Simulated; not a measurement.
# Ag2IBr (ordered alloy on rocksalt lattice): maximally localised Wannier functions, part 3 of 4

Where do the localised orbitals of Ag2IBr (ordered alloy on rocksalt lattice) sit, how far are they spread, and how do the settings change that? Plan: PBE, anion s p, 4×4×4; PBE, anion s p, 6×6×6; PBE, anion p, 4×4×4; PBE, metal d and anion p, 4×4×4; PBE, metal d, 4×4×4; r2SCAN, anion s p, 4×4×4; r2SCAN, metal d and anion p, 4×4×4; r2SCAN, metal d, 4×4×4; HSE06, anion s p, 4×4×4; HSE06, metal d and anion p, 4×4×4 (level, trial orbitals, Wannier mesh).

Plane waves, PAW; no spin-orbit coupling unless a run is so named. The steps go on from the part before.

## 6. PBE, metal d, 4×4×4

File input.yaml:

```yaml
crystal:
  lattice:
    - [2.1169763282, 1.2222368529, 6.8204748764]
    - [-2.1169763282, 1.2222368529, 6.8204748764]
    - [0.0, -2.4444737059, 6.8204748764]
  atoms:
    - { symbol: Br, position: [1.0, 0.0, 0.0] }
    - { symbol: I, position: [0.5, 0.5, 0.5] }
    - { symbol: Ag, position: [0.2535897724, 0.2535897724, 0.2535897724] }
    - { symbol: Ag, position: [0.7464102276, 0.7464102276, 0.7464102276] }
kpoints:
  mp_grid: { grid: [6, 6, 6] }
  band_path:
    path:
      - [[0.0, 0.0, 0.0], [0.5, 0.5, 0.5], [0.8119246349916, 0.1880753650084, 0.5]]
      - [[0.5, -0.1880753650084, 0.1880753650084], [0.5, 1.171249779636e-17, 1.171249779636e-17], [0.0, 0.0, 0.0], [0.3440376825042, -0.3440376825042, 8.25177769321e-18]]
      - [[0.6559623174958, -3.683304134638e-17, 0.3440376825042], [0.5, 3.384595157503e-17, 0.5], [0.0, 0.0, 0.0]]
    npoints: 10
hamiltonian:
  xc: pbe
scf:
  occupations: { method: fixed }
  n_extra_bands: 6
output:
  forces: false
  stress: false
  eigenvalues: true
  wannier:
    kmesh: [4, 4, 4]
    projections: [{ species: Ag, l: d, shell: 4 }]
    minimise: true
    write_hr: true
    conv_tol: 1.0e-08
    max_iter: 3000
```

Run with:

```bash
dft run input.yaml --threads 4 --pin off --max-ram 3686MiB --backend cpu --events-out ev --progress --plain --runs-dir out
```

Log:

```text
Warning: RAYON_NUM_THREADS=4 ignored (pool sized by the plan → 4); use --threads N
basis.fft_grid_basis auto: the FFT boxes are laid along the combinations [[1, 0, -1], [0, 1, -1], [0, 0, 1]] of the cell's own vectors, 4.234, 4.234 and 7.245 Å long. The dense box has 30×30×50 points. Along the cell's own vectors, as sized, it would have 50×50×50, 2.78 times as many. Of the 12 symmetry operations that the crystal satisfies within crystal.symmetry.tolerance (time reversal apart; of a slab, those that keep its plane) the dense box along the cell's own vectors carries 12, and the one as laid loses 8 of those. basis.fft_grid_basis: typed keeps the cell's own vectors: state it where this run's energies or levels are differenced outside the engine with another run's, or held beside a run that keeps those vectors.
scf.n_extra_bands = 6 over 31 filled bands (N_el = 62.0): the run solves 37 bands
Engine: dft, aarch64-unknown-linux-gnu
Pseudopotentials: kind: paw
Pseudopotential: Br, paw, valence charge 7, recommended cutoff 420 eV (normal), Br.paw
Pseudopotential: I, paw, valence charge 17, recommended cutoff 420 eV (normal), I.paw
Pseudopotential: Ag, paw, valence charge 19, recommended cutoff 420 eV (normal), Ag.paw
Functional definition: PBE
  parameter kappa = 0.804
  parameter beta = 0.06672455060314922
  exchange = pbe_x(kappa = kappa, mu = beta*pi^2/3)
  correlation = pbe_c(beta = beta)
Crystal: 4 atoms, lattice volume = 105.886 Å³
Basis set: ecut = 420 eV, 2057 PW (Γ), FFT grids on a1−a3, a2−a3, a3
Bands: 37, of which v1, the nominal top of the filled ones, is band 31 counted from 1 (30 counted from 0)
Symmetry: 12 space group operations
Space group: R-3m (ITA 166), of the structure as read, at distance tolerance 4.7e-5 Å
k-points: 32 of 216
Non-local potential: Br, projectors of the file, l = 0: 2, l = 1: 2, l = 2: 2
Non-local potential: I, projectors of the file, l = 0: 2, l = 1: 2, l = 2: 2, l = 3: 2
Non-local potential: Ag, projectors of the file, l = 0: 3, l = 1: 2, l = 2: 2, l = 3: 1
PAW form: soft (Blöchl's): semilocal exchange-correlation on the pseudo side does not see the compensation charge
PAW one-centre angular grid: Br, 110 points (default); XC on 64 Gauss nodes
PAW one-centre angular grid: I, 590 points (default); XC on 64 Gauss nodes
PAW one-centre angular grid: Ag, 590 points (default); XC on 64 Gauss nodes
Initial density: superposition of atomic densities (neutral atoms: chi_scale 0, normalization atom), corrected by the library's trained network
Initial wavefunctions: pseudopotential atomic-orbital guess
Functional: x = pbe(κ = 0.804, μ = 0.2195149727645171), c = pbe(β = 0.06672455060314922)
SCF iter   1: F=—  HF=-25478.159545 eV  |F-HF|=—  |Δ(HF+E_count)|=         —  Δρ=5.87e-4  dr2=5.17e-4  ethr=1.77e-3  ⟨swp⟩=5.2  Hψ=3911  notcnv=0  defer=126
preconditioner: auto → Resta (q_TF=auto, 2.495 Å⁻¹)  ε∞=6.4  [insulator: Δε(μ)=0.669 eV  Ē_g=9.306 eV  n_scr=28 (ndim 8)  ℏωp=21.7 eV  f_vac=0.039  ε∞_Penn≈6.4]
SCF iter   2: F=—  HF=-25478.160460 eV  |F-HF|=—  |Δ(HF+E_count)|=   9.15e-4  Δρ=4.45e-4  dr2=2.69e-4  ethr=8.34e-7  ⟨swp⟩=3.3  Hψ=2942  notcnv=0  defer=128
SCF iter   3: F=—  HF=-25478.160492 eV  |F-HF|=—  |Δ(HF+E_count)|=   3.15e-5  Δρ=2.11e-4  dr2=4.51e-5  ethr=4.35e-7  ⟨swp⟩=2.0  Hψ=2067  notcnv=0  defer=128
SCF iter   4: F=—  HF=-25478.160499 eV  |F-HF|=—  |Δ(HF+E_count)|=   7.35e-6  Δρ=6.90e-5  dr2=4.15e-6  ethr=7.27e-8  ⟨swp⟩=2.2  Hψ=1657  notcnv=0  defer=126
SCF iter   5: F=—  HF=-25478.160501 eV  |F-HF|=—  |Δ(HF+E_count)|=   2.22e-6  Δρ=2.91e-5  dr2=8.42e-7  ethr=6.70e-9  ⟨swp⟩=2.2  Hψ=1720  notcnv=0  defer=126
SCF iter   6: F=-25478.160502 eV  HF=-25478.160502 eV  |F-HF|=2.47e-8  |Δ(HF+E_count)|=   8.10e-7  Δρ=5.60e-6  dr2=5.70e-8  ethr=1.61e-10  ⟨swp⟩=9.3  Hψ=5538  notcnv=0
SCF 1 converged in 6 iterations: F = -25478.160502 eV  dr2 = 5.70e-8
NSCF: frozen V_eff on 73 k-points
NSCF: frozen V_eff on 16 k-points
the Wannier pass solved 16 of the 64 points of its mesh, and has the states at the others by symmetry: states obtained by the crystal's operations at points that were solved too leave a residual of 1.06e-12 eV (read by the count's bands and the next), within 8.33e-6 eV
SCF converged after 6 iterations
Free energy (F): -25478.160502 eV
Harris-Foulkes:  -25478.160502 eV  (|F-HF|=2.47e-8)
Internal energy: -25478.160502 eV  (E = F + TS)
E sigma→0 (E₀):  -25478.160502 eV
Fermi energy:    8.628840 eV
--- Per-component energies (eV) ---
  E_band       = -1065.404747
  E_kinetic    = 1377.924143
  E_local      = -8200.270233  (includes V_loc(G=0)·N_el)
  E_nonlocal   = 146.097647
  E_hartree    = 3784.184193
  E_xc         = -758.610004
  E_vxc        = -696.999759  (∫ρ·V_xc dr)
  E_paw        = -14873.110407  (= ΣΔE_a)
  E_vpaw       = -1260.526833  (= ΣTr[D̂ρ^β])
  E_aug_tail   = 0.000643  (compensation charges beyond the density's cutoff)
  E_ewald      = -6954.376485
  E_smearing   = -0.000000  (= −TS)
  E_closure    = -0.000000  (closes the sum)
  Σ components = -25478.160502   (vs F -25478.160502, Δ=0.00e0)
--- Band table (eV; the first three rows and the last of 32) ---
  k-point 0: bands = ["-81.7575", "-81.7575", "-45.2856", "-45.2845", "-45.2820", "-45.2820", "-45.2818", "-45.2818", "-36.0954", "-36.0914", "-36.0914", "-36.0772", "-36.0772", "-6.2120", "-4.0203", "3.5316", "4.4630", "4.4630", "5.5759", "5.5759", "5.5981", "5.5981", "5.6140", "5.8508", "5.8508", "6.1881", "6.8905", "6.8905", "6.9836", "8.6288", "8.6288", "9.3069", "12.1848", "14.5059", "14.5059", "14.8056", "17.4804"]
  k-point 1: bands = ["-81.7575", "-81.7575", "-45.2855", "-45.2846", "-45.2821", "-45.2820", "-45.2819", "-45.2818", "-36.0953", "-36.0914", "-36.0914", "-36.0772", "-36.0770", "-6.1633", "-3.9426", "3.7796", "4.5166", "4.5510", "4.9909", "5.3912", "5.4370", "5.6233", "5.6557", "5.8313", "5.8471", "6.1683", "6.4343", "7.0110", "7.3522", "7.6060", "8.3689", "10.5688", "12.6915", "13.4747", "15.1193", "15.9013", "16.2196"]
  k-point 2: bands = ["-81.7575", "-81.7575", "-45.2853", "-45.2848", "-45.2824", "-45.2823", "-45.2821", "-45.2819", "-36.0952", "-36.0915", "-36.0914", "-36.0771", "-36.0767", "-6.0660", "-3.7674", "4.1453", "4.2542", "4.6312", "4.7281", "5.0247", "5.0913", "5.6508", "5.7892", "5.8168", "5.8603", "6.1688", "6.3129", "6.3803", "7.1318", "7.6783", "7.9242", "11.6688", "11.9729", "14.2337", "14.5487", "15.7385", "16.0582"]
  k-point 31: bands = ["-81.7575", "-81.7575", "-45.2852", "-45.2849", "-45.2819", "-45.2819", "-45.2818", "-45.2818", "-36.0954", "-36.0914", "-36.0914", "-36.0772", "-36.0772", "-6.1945", "-4.0672", "4.5923", "4.6674", "4.7518", "4.7518", "5.0245", "5.0245", "5.6941", "5.6941", "5.7404", "5.7404", "6.0448", "6.2049", "7.4972", "7.4972", "8.2402", "8.2402", "11.2950", "11.7366", "14.8368", "15.4760", "15.7382", "15.7382"]
Wannier search: line search 1 of at most 3000: gauge-dependent spread (as the search counts it) 0.5446944 Å², largest recent change 4.3e-2 Å² and fall left 3.3e-5 Å² against conv_tol 1.0e-8 Å², 0 stops escaped
WARN: <dir> 242 periodic images of 236 elements of H(R) lie 4.88e-4 to 1.95e-3 Å beyond their element's nearest image, near the 9.77e-4 Å window within which an element is shared among its images; whether they share it moves the interpolated H(k) by 6.1e-2 eV (Frobenius norm, root mean square over the Brillouin zone); at the model's own mesh points H(k) does not change
```

It took 4 s on 4 threads of Arm Neoverse V2, shared host; peak memory 0.44 GiB.

wannier.win, as written (k points left out):

```
! dft wannier90 interface
! projections by site (counted from 0) and shell: 2 4D, 3 4D
! states of the run's bands (counted from 1): combinations of 16-31
! their least projectability: 0.8320
num_bands = 10
num_wann  = 10
num_iter  = 2000
conv_tol = 1e-8
conv_window = 5
guiding_centres = true
ws_search_size = 3 2 2
write_hr = true

begin unit_cell_cart
Ang
  2.1169763281818117  1.2222368529271674  6.8204748764029866
  -2.1169763281818117  1.2222368529271674  6.8204748764029866
  0.0  -2.4444737059043353  6.820474876394027
end unit_cell_cart

begin atoms_frac
Br  1.0  0.0  0.0
I  0.5  0.5  0.5
Ag  0.2535897724  0.2535897724  0.2535897724
Ag  0.7464102276  0.7464102276  0.7464102276
end atoms_frac

mp_grid = 4 4 4
```

wannier.win names the bands that the functions span: combinations of 16-31 (counted from 1; 31 are filled). Combinations are drawn from entangled bands, so such a model needn't follow any one band.

The head of wannier.spreads.toml:

```toml
omega_i_ang2 = 18.033732643107648
omega_d_ang2 = 0.01321319411703243
omega_od_ang2 = 0.5044081883605448
omega_total_ang2 = 18.551354025585226
least_projectability = 0.8319866333094321
b_vectors_match_mmn = true
n_iter = 96
converged = true
rejected_fitted_steps = 1
```

The functions (centres in Å, on-site energies from the top of the filled bands):

```
 n       x       y       z  spread (Å²)  on-site (eV)  nearest atoms  distance (Å)
 1   0.000   0.001   5.176        1.528        -2.880            Ag3          0.01
 2   0.000  -0.010   5.178        2.475        -3.318            Ag3          0.01
 3   0.000   0.009   5.178        2.474        -3.318            Ag3          0.01
 4  -0.003   0.000   5.179        1.399        -2.868            Ag3          0.01
 5   0.003   0.000   5.179        1.399        -2.868            Ag3          0.01
 6   0.000  -0.001  15.286        1.528        -2.880            Ag4          0.01
 7   0.000   0.010  15.284        2.475        -3.318            Ag4          0.01
 8   0.000  -0.009  15.283        2.474        -3.318            Ag4          0.01
 9  -0.003   0.000  15.282        1.399        -2.868            Ag4          0.01
10   0.003   0.000  15.282        1.399        -2.868            Ag4          0.01
```

The largest hoppings ⟨m, 0|H|n, R⟩, one of each Hermitian pair (signs follow the phases of the functions):

```
m  n        R  distance (Å)  t (eV)
8  3   1 1 -1          5.91   0.175
7  2   1 -1 1          5.90   0.126
2  7  1 -1 -1          5.90   0.126
3  7  1 -1 -1          5.89   0.085
8  2   1 -1 1          5.89  -0.085
2  8  1 -1 -1          5.89   0.080
7  3   1 -1 1          5.89  -0.080
7  2    1 1 0          4.29  -0.076
```

Interpolated bands at the corners of the path, eV from the top of the filled bands (the lowest 2 left out):

```
point     e3     e4     e5     e6     e7     e8     e9    e10
    Γ  -3.05  -3.05  -3.03  -3.03  -3.01  -2.78  -2.78  -2.54
    T  -3.58  -3.58  -2.93  -2.93  -2.89  -2.89  -2.82  -2.72
  H_2  -3.10  -2.96  -2.81  -2.77  -2.73  -2.70  -2.61  -2.54
  H_0  -3.10  -2.94  -2.80  -2.75  -2.72  -2.70  -2.62  -2.56
    L  -3.47  -3.09  -2.94  -2.82  -2.76  -2.75  -2.57  -2.54
    Γ  -3.05  -3.05  -3.03  -3.03  -3.01  -2.78  -2.78  -2.54
  S_0  -3.14  -2.86  -2.79  -2.77  -2.72  -2.70  -2.60  -2.57
  S_2  -3.11  -2.91  -2.81  -2.76  -2.74  -2.70  -2.62  -2.53
    F  -3.25  -2.92  -2.83  -2.81  -2.70  -2.69  -2.56  -2.53
    Γ  -3.05  -3.05  -3.03  -3.03  -3.01  -2.78  -2.78  -2.54
```

Along the path each interpolated band stays within 0.17, 0.35, 0.42, 0.32, 0.17, 0.07, 0.05, 0.10, 0.14, 0.17 eV of the nearest computed level, from the lowest band up.

## 7. r2SCAN, anion s p, 4×4×4

input.yaml, as its differences from that of step 6:

```diff
@@ -19,3 +19,3 @@
 hamiltonian:
-  xc: pbe
+  xc: r2scan
 scf:
@@ -29,3 +29,7 @@
     kmesh: [4, 4, 4]
-    projections: [{ species: Ag, l: d, shell: 4 }]
+    projections:
+      - { species: Br, l: s, shell: 4 }
+      - { species: Br, l: p, shell: 4 }
+      - { species: I, l: s, shell: 5 }
+      - { species: I, l: p, shell: 5 }
     minimise: true
@@ -34 +38,5 @@
     max_iter: 3000
+  write_density: true
+  write_potential: true
+  elf: true
+  volumetric_format: npy
```

Run with:

```bash
dft run input.yaml --threads 4 --pin off --max-ram 3686MiB --backend cpu --events-out ev --progress --plain --runs-dir out
```

Log:

```text
Warning: RAYON_NUM_THREADS=4 ignored (pool sized by the plan → 4); use --threads N
basis.fft_grid_basis auto: the FFT boxes are laid along the combinations [[1, -1, 0], [0, 1, 0], [0, -1, 1]] of the cell's own vectors, 4.234, 7.245 and 4.234 Å long. The dense box has 32×54×32 points. Along the cell's own vectors, as sized, it would have 54×54×54, 2.85 times as many. Of the 12 symmetry operations that the crystal satisfies within crystal.symmetry.tolerance (time reversal apart; of a slab, those that keep its plane) the dense box along the cell's own vectors carries 12, and the one as laid loses 8 of those. basis.fft_grid_basis: typed keeps the cell's own vectors: state it where this run's energies or levels are differenced outside the engine with another run's, or held beside a run that keeps those vectors. Those combinations have planes normal to reciprocal vector 3, as the cell's own vectors have. Each planar average written beside output.write_density, output.write_potential has a row for each plane of the box: 32. The volumetric files lie along those combinations, not along the cell's own vectors: a cube or XSF file states them, and fields.json those of NumPy files.
scf.n_extra_bands = 6 over 31 filled bands (N_el = 62.0): the run solves 37 bands
[... 2 set-up lines as earlier in the session ...]
Pseudopotential: Br, paw, valence charge 7, recommended cutoff 500 eV (meta_gga), Br.paw
Pseudopotential: I, paw, valence charge 17, recommended cutoff 500 eV (meta_gga), I.paw
Pseudopotential: Ag, paw, valence charge 19, recommended cutoff 500 eV (meta_gga), Ag.paw
Functional definition: r2SCAN
  parameter k0 = 0.174
  parameter k1 = 0.065
  parameter a1 = 4.9479
  exchange = r2scan_x(k0 = k0, k1 = k1, a1 = a1)
  correlation = r2scan_c
Crystal: 4 atoms, lattice volume = 105.886 Å³
Basis set: ecut = 500 eV, 2719 PW (Γ), FFT grids on a1−a2, a2, −a2+a3, exchange–correlation on 128×216×128 points (64 copies of the dense FFT grid, shifted against one another)
Bands: 37, of which v1, the nominal top of the filled ones, is band 31 counted from 1 (30 counted from 0)
[... 2 set-up lines as earlier in the session ...]
k-points: 32 of 216
[... 4 set-up lines as earlier in the session ...]
PAW frozen core: Br, regenerated for the run's functional (the file was generated under x = pbe(κ = 0.804, μ = 0.2195149727645171), c = pbe(β = 0.06672455060314922))
PAW frozen core: I, regenerated for the run's functional (the file was generated under x = pbe(κ = 0.804, μ = 0.2195149727645171), c = pbe(β = 0.06672455060314922))
PAW frozen core: Ag, regenerated for the run's functional (the file was generated under x = pbe(κ = 0.804, μ = 0.2195149727645171), c = pbe(β = 0.06672455060314922))
PAW one-centre angular grid: Br, 302 points (default); XC on 160 Gauss nodes
PAW one-centre angular grid: I, 590 points (default); XC on 160 Gauss nodes
PAW one-centre angular grid: Ag, 590 points (default); XC on 160 Gauss nodes
[... 2 set-up lines as earlier in the session ...]
Functional: x = r2scan, c = r2scan; τ floored in thin density (d = 2e-4 eV/Å³)
SCF iter   1: F=—  HF=-25530.199411 eV  |F-HF|=—  |Δ(HF+E_count)|=         —  Δρ=7.28e-3  dr2=4.80e-2  dr2_τ=8.29e-3  ethr=1.77e-3  ⟨swp⟩=5.3  Hψ=3912  notcnv=0  defer=126
preconditioner: auto → Resta (q_TF=auto, 2.495 Å⁻¹)  ε∞=5.7  [insulator: Δε(μ)=1.293 eV  Ē_g=9.997 eV  n_scr=28 (ndim 8)  ℏωp=21.7 eV  f_vac=0.038  ε∞_Penn≈5.7]
SCF iter   2: F=—  HF=-25530.196798 eV  |F-HF|=—  |Δ(HF+E_count)|=   2.61e-3  Δρ=3.45e-3  dr2=6.91e-3  dr2_τ=1.46e-3  ethr=7.74e-5  ⟨swp⟩=3.0  Hψ=2010  notcnv=0  defer=128
SCF iter   3: F=—  HF=-25530.197739 eV  |F-HF|=—  |Δ(HF+E_count)|=   9.42e-4  Δρ=1.27e-3  dr2=1.24e-3  dr2_τ=6.53e-5  ethr=1.11e-5  ⟨swp⟩=2.5  Hψ=1681  notcnv=0  defer=128
SCF iter   4: F=—  HF=-25530.197940 eV  |F-HF|=—  |Δ(HF+E_count)|=   2.00e-4  Δρ=1.99e-4  dr2=4.07e-5  dr2_τ=2.19e-6  ethr=2.00e-6  ⟨swp⟩=2.0  Hψ=1769  notcnv=0  defer=128
SCF iter   5: F=—  HF=-25530.197958 eV  |F-HF|=—  |Δ(HF+E_count)|=   1.90e-5  Δρ=4.98e-5  dr2=2.62e-6  dr2_τ=1.33e-7  ethr=6.57e-8  ⟨swp⟩=2.0  Hψ=1650  notcnv=0  defer=125
SCF iter   6: F=—  HF=-25530.197959 eV  |F-HF|=—  |Δ(HF+E_count)|=   4.60e-7  Δρ=1.32e-5  dr2=1.65e-7  dr2_τ=1.04e-8  ethr=4.22e-9  ⟨swp⟩=2.0  Hψ=1867  notcnv=0  defer=127
SCF iter   7: F=-25530.197959 eV  HF=-25530.197959 eV  |F-HF|=1.08e-9  |Δ(HF+E_count)|=   6.62e-8  Δρ=2.59e-6  dr2=7.72e-9  dr2_τ=2.69e-10  ethr=1.61e-10  ⟨swp⟩=10.9  Hψ=5197  notcnv=0
SCF 1 converged in 7 iterations: F = -25530.197959 eV  dr2 = 7.72e-9
NSCF: frozen V_eff on 73 k-points
NSCF: frozen V_eff on 16 k-points
the Wannier pass solved 16 of the 64 points of its mesh, and has the states at the others by symmetry: states obtained by the crystal's operations at points that were solved too leave a residual of 1.07e-12 eV (read by the count's bands and the next), within 8.33e-6 eV
SCF converged after 7 iterations
Free energy (F): -25530.197959 eV
Harris-Foulkes:  -25530.197959 eV  (|F-HF|=1.08e-9)
Internal energy: -25530.197959 eV  (E = F + TS)
E sigma→0 (E₀):  -25530.197959 eV
Fermi energy:    8.332827 eV
--- Per-component energies (eV) ---
  E_band       = -1122.839889
  E_kinetic    = 1379.819344
  E_local      = -8211.658233  (includes V_loc(G=0)·N_el)
  E_nonlocal   = 149.782893
  E_hartree    = 3792.899854
  E_xc         = -724.590726
  E_vxc        = -773.673127  (∫ρ·V_xc dr)
  E_paw        = -14960.970928  (= ΣΔE_a)
  E_vpaw       = -1303.845495  (= ΣTr[D̂ρ^β])
  E_aug_tail   = 0.000085  (compensation charges beyond the density's cutoff)
  E_vtau       = 50.932458  (kinetic-family band-sum trace: ∫τ·v_τ [+ j·A + Jᵃ·Aᵃ] dr)
  E_ewald      = -6954.376485
  E_core_change = -1.103762  (= ΣΔE_core)
  E_smearing   = -0.000000  (= −TS)
  E_closure    = 0.000000  (closes the sum)
  Σ components = -25530.197959   (vs F -25530.197959, Δ=0.00e0)
--- Band table (eV; the first three rows and the last of 32) ---
  k-point 0: bands = ["-84.4461", "-84.4461", "-47.1244", "-47.1234", "-47.1207", "-47.1207", "-47.1205", "-47.1205", "-37.2174", "-37.2158", "-37.2158", "-37.2007", "-37.2007", "-7.0021", "-4.6518", "3.1909", "4.0805", "4.0805", "5.2563", "5.2563", "5.2739", "5.2739", "5.2871", "5.5171", "5.5171", "5.8733", "6.5316", "6.5316", "6.6294", "8.3328", "8.3328", "9.6186", "12.4383", "14.7963", "14.7963", "15.1696", "17.6636"]
  k-point 1: bands = ["-84.4461", "-84.4461", "-47.1243", "-47.1234", "-47.1209", "-47.1208", "-47.1207", "-47.1206", "-37.2173", "-37.2159", "-37.2158", "-37.2007", "-37.2005", "-6.9529", "-4.5706", "3.4385", "4.1347", "4.1759", "4.6449", "5.0556", "5.1056", "5.2960", "5.3315", "5.5002", "5.5132", "5.8526", "6.1429", "6.6644", "7.0388", "7.3346", "8.0775", "10.8040", "12.9498", "13.7266", "15.4344", "16.1283", "16.5696"]
  k-point 2: bands = ["-84.4461", "-84.4461", "-47.1241", "-47.1236", "-47.1211", "-47.1210", "-47.1208", "-47.1207", "-37.2172", "-37.2160", "-37.2158", "-37.2007", "-37.2002", "-6.8546", "-4.3877", "3.7928", "3.9054", "4.2514", "4.3722", "4.6807", "4.7377", "5.3242", "5.4600", "5.4903", "5.5257", "5.8511", "5.9900", "6.1066", "6.8004", "7.3966", "7.6359", "11.8914", "12.2072", "14.5103", "14.7775", "15.9445", "16.3986"]
  k-point 31: bands = ["-84.4461", "-84.4461", "-47.1241", "-47.1237", "-47.1206", "-47.1206", "-47.1206", "-47.1206", "-37.2174", "-37.2158", "-37.2158", "-37.2007", "-37.2007", "-6.9851", "-4.6990", "4.2564", "4.3620", "4.3800", "4.3800", "4.6711", "4.6711", "5.3657", "5.3657", "5.4108", "5.4108", "5.7534", "5.8967", "7.1623", "7.1623", "7.9499", "7.9499", "11.5178", "12.0695", "15.0436", "15.7574", "16.0265", "16.0265"]
Wannier search: line search 1 of at most 3000: gauge-dependent spread (as the search counts it) 4.1343882 Å², largest recent change 1.4e-1 Å² and fall left 4.8e-4 Å² against conv_tol 1.0e-8 Å², 0 stops escaped
```

It took 8.4 s on 4 threads of Arm Neoverse V2, shared host; peak memory 0.68 GiB.

wannier.win names the bands that the functions span: 14-15, combinations of 16-31 (counted from 1; 31 are filled). Combinations are drawn from entangled bands, so such a model needn't follow any one band.

The head of wannier.spreads.toml:

```toml
omega_i_ang2 = 22.345340831678016
omega_d_ang2 = 0.006660165133762508
omega_od_ang2 = 2.61601816828778
omega_total_ang2 = 24.96801916509956
least_projectability = 0.7979009685589725
b_vectors_match_mmn = true
n_iter = 40
converged = true
rejected_fitted_steps = 0
```

The functions (centres in Å, on-site energies from the top of the filled bands):

```
n       x       y       z  spread (Å²)  on-site (eV)  nearest atoms  distance (Å)
1   2.117   1.222   6.334        2.746        -6.275            Br1          0.49
2   2.509   1.449   6.985        3.003        -5.796            Br1          0.48
3   1.725   1.449   6.985        3.003        -5.796            Br1          0.48
4   2.117   0.770   6.985        3.003        -5.796            Br1          0.48
5  -0.454   0.262  10.415        3.272        -4.772             I2          0.56
6   0.000   0.000   9.687        3.398        -5.148             I2          0.54
7   0.454   0.262  10.415        3.272        -4.772             I2          0.56
8   0.000  -0.525  10.415        3.272        -4.772             I2          0.56
```

Along the path each interpolated band stays within 0.00, 0.01, 0.26, 0.27, 0.52, 0.44, 0.53, 0.42 eV of the nearest computed level, from the lowest band up.

(Continued in part 4 of 4.)
